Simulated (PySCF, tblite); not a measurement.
# C4H4N2Se: geometry, infrared bands and NMR shifts

Aim: predict the infrared bands and NMR shifts of C4H4N2Se (`C=Nc1ncc[se]1`).

The runs use tblite 0.8.0 and PySCF 2.14.0, with density-fitted response routines of our own; the level of theory stands in each step. All values are computed, except where a source is named. Atoms count from 0, in the outputs and in this text.

**1. Starting geometry**

11 atoms, charge 0, multiplicity 1; geometry from: force field or distance geometry start.

Bonds of the start (Å): C0–N1 1.30, N1–C2 1.46, C2–N3 1.28, N3–C4 1.29, C4–C5 1.36, C5–Se6 1.99, Se6–C2 1.87, C0–H7 1.08, C0–H8 1.08, C4–H9 1.13, C5–H10 1.10.

**2. Relaxing the molecule with GFN2-xTB**

The job: settings as JSON, then the geometry in Å.

```
{"job": {"kind": "relax", "xc": "GFN2-xTB", "basis": "xTB"}, "charge": 0, "multiplicity": 1}
C     -2.638900    -0.212100    -0.074800
N     -1.797200     0.776200    -0.024100
C     -0.406900     0.348000     0.013900
N      0.584600     1.037900    -0.416700
C      1.822900     0.675200    -0.389200
C      2.176900    -0.545300     0.100700
Se     0.386800    -1.237300     0.619100
H     -2.245400    -1.213700    -0.094100
H     -3.701300    -0.024200    -0.096800
H      2.631000     1.351400    -0.787200
H      3.192900    -0.953400     0.163300
```

Started as:

```sh
> OMP_NUM_THREADS=1 python probes_run.py task.json out
```

This one command runs all jobs of the session in turn.

The log of the run:

```text
step      E/eV     max force
  0    -531.45794    4.443
  1    -531.93563    2.763
  2    -532.19862    1.989
  3    -532.43396    1.048
  4    -532.50291    0.741
  5    -532.55224    0.581
  6    -532.58310    0.491
  7    -532.60385    0.421
  8    -532.61630    0.307
  9    -532.62382    0.232
 10    -532.62730    0.153
 11    -532.62883    0.100
 12    -532.62976    0.075
 13    -532.63048    0.078
 14    -532.63116    0.090
 15    -532.63187    0.096
 16    -532.63257    0.087
 17    -532.63321    0.068
 18    -532.63382    0.075
 19    -532.63458    0.090
 20    -532.63564    0.121
 21    -532.63691    0.101
 22    -532.63813    0.094
 23    -532.63917    0.100
 24    -532.64018    0.119
 25    -532.64114    0.120
 26    -532.64175    0.067
 27    -532.64204    0.044
 28    -532.64222    0.045
 29    -532.64248    0.066
 30    -532.64285    0.074
 31    -532.64331    0.061
 32    -532.64379    0.060
 33    -532.64430    0.059
 34    -532.64485    0.077
 35    -532.64539    0.067
 36    -532.64580    0.078
 37    -532.64616    0.076
 38    -532.64664    0.071
 39    -532.64736    0.100
 40    -532.64817    0.090
 41    -532.64865    0.083
 42    -532.64902    0.118
 43    -532.64941    0.064
 44    -532.64984    0.041
 45    -532.65009    0.047
 46    -532.65026    0.040
 47    -532.65036    0.024
 48    -532.65046    0.021
 49    -532.65054    0.016
 50    -532.65059    0.021
 51    -532.65062    0.015
 52    -532.65066    0.012
 53    -532.65069    0.015
 54    -532.65072    0.015
 55    -532.65076    0.016
 56    -532.65080    0.018
 57    -532.65085    0.017
 58    -532.65089    0.014
 59    -532.65091    0.012
 60    -532.65092    0.011
 61    -532.65093    0.009
```

Step by step: (not every step is listed)

```
step  energy from step 0 (eV)  largest force (eV/Å)
   0                   0.0000                4.4428
   1                  -0.4777                2.7626
   2                  -0.7407                1.9887
   3                  -0.9760                1.0482
   4                  -1.0450                0.7409
   5                  -1.0943                0.5815
   6                  -1.1252                0.4913
   7                  -1.1459                0.4214
   8                  -1.1584                0.3074
  12                  -1.1718                0.0748
  16                  -1.1746                0.0873
  20                  -1.1777                0.1211
  24                  -1.1822                0.1190
  28                  -1.1843                0.0448
  32                  -1.1858                0.0603
  36                  -1.1879                0.0785
  40                  -1.1902                0.0895
  44                  -1.1919                0.0411
  48                  -1.1925                0.0206
  52                  -1.1927                0.0124
  56                  -1.1929                0.0176
  57                  -1.1929                0.0169
  58                  -1.1929                0.0136
  59                  -1.1930                0.0119
  60                  -1.1930                0.0114
  61                  -1.1930                0.0086
```

Distances of close pairs at the start and the end, largest changes first:

```
  bond  before (Å)  after (Å)  change (Å)
C5–Se6       1.988      1.840      -0.148
C2–Se6       1.873      2.010      +0.136
 N1–C2       1.455      1.333      -0.122
 C4–H9       1.126      1.077      -0.050
 N3–C4       1.291      1.340      +0.049
 C0–N1       1.299      1.260      -0.039
 C0–H7       1.076      1.098      +0.022
C5–H10       1.097      1.075      -0.022
```

The final coordinates are the input of the step that follows.

**3. Harmonic vibrations with GFN2-xTB**

The job: settings as JSON, then the geometry in Å.

```
{"job": {"kind": "ir", "xc": "GFN2-xTB", "basis": "xTB"}, "charge": 0, "multiplicity": 1}
C     -2.553794    -0.234126    -0.004967
N     -1.647021     0.596406    -0.279296
C     -0.340333     0.344580    -0.202016
N      0.572032     1.194157    -0.482068
C      1.834002     0.764751    -0.345331
C      2.023085    -0.520209     0.073145
Se     0.443002    -1.415499     0.370120
H     -2.346018    -1.259520     0.329655
H     -3.581885     0.074326    -0.101180
H      2.628562     1.455253    -0.572043
H      2.973793    -0.997449     0.227937
```

The log of the run:

```text
mode    cm-1     km/mol
  1      64.2      9.46
  2     180.7      2.77
  3     219.5      0.30
  4     332.2     11.79
  5     403.0      0.02
  6     458.8      8.54
  7     536.2     23.57
  8     546.5      7.59
  9     661.5     16.95
 10     685.9      6.54
 11     743.5      7.52
 12     809.2      2.84
 13     832.0      3.67
 14     934.2     11.87
 15    1011.9    225.26
 16    1053.9      3.09
 17    1125.0     83.41
 18    1201.9    141.61
 19    1311.2      5.80
 20    1390.9      0.34
 21    1411.6     26.72
 22    1575.8     87.24
 23    1689.1     20.27
 24    2844.5     54.99
 25    3102.1      1.40
 26    3109.7      4.72
 27    3121.8     14.05
```

The strongest bands and the atoms that carry them (share of the mass-weighted mode):

```
cm⁻¹  km/mol                               atoms
 536    23.6  N1 24 %, N3 20 %, C2 20 %, C0 15 %
1012   225.3  C2 27 %, N3 22 %, H8 16 %, H9 15 %
1125    83.4  H8 23 %, H7 22 %, N1 17 %, C0 16 %
1202   141.6           H9 48 %, C2 13 %, N1 11 %
1412    26.7                    C4 53 %, C5 27 %
1576    87.2                    C2 60 %, N3 31 %
1689    20.3                    N1 49 %, C0 47 %
2844    55.0                             H7 94 %
```

**4. Shielding tensors: PBE0/pcSseg-1**

The job, as its differences from that of step 3:

```diff
@@ -1,2 +1,2 @@
-{"job": {"kind": "ir", "xc": "GFN2-xTB", "basis": "xTB"}, "charge": 0, "multiplicity": 1}
+{"job": {"kind": "nmr", "xc": "PBE0", "basis": "pcSseg-1"}, "charge": 0, "multiplicity": 1}
 C     -2.553794    -0.234126    -0.004967
```

With the program's defaults for keys left out, this is: GIAO PBE0/pcSseg-1 NMR shielding, non-relativistic, gas phase.

The log of the run:

```text
coarse grid: 48184 points
cycle   1  E = -2664.9071495187  dE =  3.568e-01  |g| = 7.788e-01  |ddm| = 3.449e+00
cycle   2  E = -2664.7834711819  dE =  1.237e-01  |g| = 9.330e-01  |ddm| = 1.110e+00
cycle   3  E = -2664.9256904938  dE = -1.422e-01  |g| = 3.629e-01  |ddm| = 1.080e+00
cycle   4  E = -2664.9591676587  dE = -3.348e-02  |g| = 7.439e-02  |ddm| = 3.844e-01
cycle   5  E = -2664.9601709600  dE = -1.003e-03  |g| = 3.677e-02  |ddm| = 9.434e-02
cycle   6  E = -2664.9604956636  dE = -3.247e-04  |g| = 1.134e-02  |ddm| = 4.076e-02
cycle   7  E = -2664.9605271333  dE = -3.147e-05  |g| = 3.544e-03  |ddm| = 1.462e-02
cycle   8  E = -2664.9605300259  dE = -2.893e-06  |g| = 8.660e-04  |ddm| = 3.295e-03
final grid: 101384 points
cycle   9  E = -2664.9605466864  dE =  3.030e-07  |g| = 1.489e-03  |ddm| = 2.160e-03
cycle  10  E = -2664.9605454890  dE =  1.197e-06  |g| = 2.745e-03  |ddm| = 2.961e-03
cycle  11  E = -2664.9605471710  dE = -1.682e-06  |g| = 2.315e-04  |ddm| = 1.903e-03
cycle  12  E = -2664.9605471817  dE = -1.079e-08  |g| = 4.358e-05  |ddm| = 2.624e-04
cycle  13  E = -2664.9605471822  dE = -4.738e-10  |g| = 1.022e-05  |ddm| = 5.183e-05
converged SCF energy = -2664.9605471822

GIAO shielding tensors (ppm)
atom      isotropic    diamagn.    paramagn.     s11        s22        s33       span
  0 C       30.732     255.362    -224.630    -55.372     25.618    121.950    177.323
  1 N     -113.625     326.213    -439.838   -435.700   -140.501    235.325    671.025
  2 C       -1.397     253.351    -254.748    -36.940     14.035     18.715     55.655
  3 N     -105.977     328.343    -434.320   -436.217    -80.589    198.875    635.092
  4 C       43.704     251.286    -207.582    -35.192     54.997    111.308    146.500
  5 C       48.402     258.908    -210.506    -46.747     55.103    136.849    183.596
  6 Se    1156.331    3000.196   -1843.865    600.180   1237.158   1631.656   1031.475
  7 H       23.647      31.437      -7.790     21.615     22.019     27.308      5.693
  8 H       24.209      28.037      -3.828     22.448     24.590     25.589      3.142
  9 H       23.855      28.960      -5.104     20.583     22.386     28.597      8.014
 10 H       24.147      30.753      -6.605     21.364     22.723     28.356      6.992
```

Wall time 38 s (1 thread of Arm Neoverse N1, shared host); peak memory 0.74 GiB.

Shifts follow as δ = σ(reference) − σ, with reference shieldings (ppm) from runs at the same level and on the same kind of geometry: 1H TMS 31.72, 13C TMS 186.9, 15N NH3 267.7, 77Se Me2Se 1758. The references are single molecules in the gas phase, so shifts against H2O, NH3, PH3, H3PO4 or CFCl3 are not on the usual liquid scales and can be off by tens of ppm.

```
atoms                                           environment  σ (ppm)  δ (ppm)
   C2                      aromatic carbon bearing nitrogen     -1.4    188.3
   C0                                            C=N carbon     30.7    156.2
   C4                   aromatic CH next to a ring nitrogen     43.7    143.2
   C5                 aromatic CH next to the ring selenium     48.4    138.5
   H7                              hydrogen on a C=N carbon    23.65     8.07
   H9    hydrogen on an aromatic CH next to a ring nitrogen    23.86     7.86
  H10  hydrogen on an aromatic CH next to the ring selenium    24.15     7.57
   H8                              hydrogen on a C=N carbon    24.21     7.51
   N1                                        imine nitrogen   -113.6    381.4
   N3                    pyridine-type nitrogen of an azole   -106.0    373.7
  Se6          selenium bonded to 2 C, in a 5-membered ring     1156      602
```

Charges from the same density, by scheme (e):

```
atoms  Mulliken    IAO  Hirshfeld  ESP fit
   C0      0.02  -0.10       0.02     0.09
   N1     -0.35  -0.20      -0.13    -0.48
   C2      0.29   0.10       0.07     0.60
   N3     -0.35  -0.24      -0.16    -0.48
   C4      0.13  -0.07      -0.02     0.14
   C5     -0.28  -0.34      -0.09    -0.46
  Se6      0.05   0.22       0.09     0.00
```

Mayer bond orders: C0–N1 1.84, N1–C2 1.18, C2–N3 1.62, N3–C4 1.29, C4–C5 1.52, C5–Se6 1.23, Se6–C2 0.98.

Ring of atoms C2, N3, C4, C5, Se6: NICS(0) -10.7, NICS(1) -9.5, NICS(1)zz -20.0 ppm (means of both faces).

**5. Outcome**

```
                                 quantity                           value
strongest single infrared mode (GFN2-xTB)           1012 cm⁻¹, 225 km/mol
             zero-point energy (GFN2-xTB)                   44.8 kcal/mol
   13C shifts against TMS (PBE0/pcSseg-1)  188.3, 156.2, 143.2, 138.5 ppm
    1H shifts against TMS (PBE0/pcSseg-1)      8.07, 7.86, 7.57, 7.51 ppm
   15N shifts against NH3 (PBE0/pcSseg-1)                381.4, 373.7 ppm
77Se shifts against Me2Se (PBE0/pcSseg-1)                         602 ppm
```

What this shows: Relaxing lowered the energy by 1.193 eV in 61 steps; the close pair that moved most is C5–Se6, from 1.988 to 1.840 Å. All 27 modes are real, so the xTB geometry is a minimum. The strongest single mode, at 1012 cm⁻¹, is spread over several atoms, C2, N3, H8, H9 among them. GFN2-xTB is a fitted tight-binding method: band positions and strengths are rough. Its intensities can rank the bands wrongly. At PBE0/pcSseg-1: Shielding is most anisotropic at Se6 (span 1031 ppm, paramagnetic term -1844 ppm). NICS(1)zz of -20 ppm above the planar ring from C2 marks a diatropic (aromatic) ring current. Spin-orbit coupling is left out, which matters for shieldings and couplings at and beside the heavy atoms.
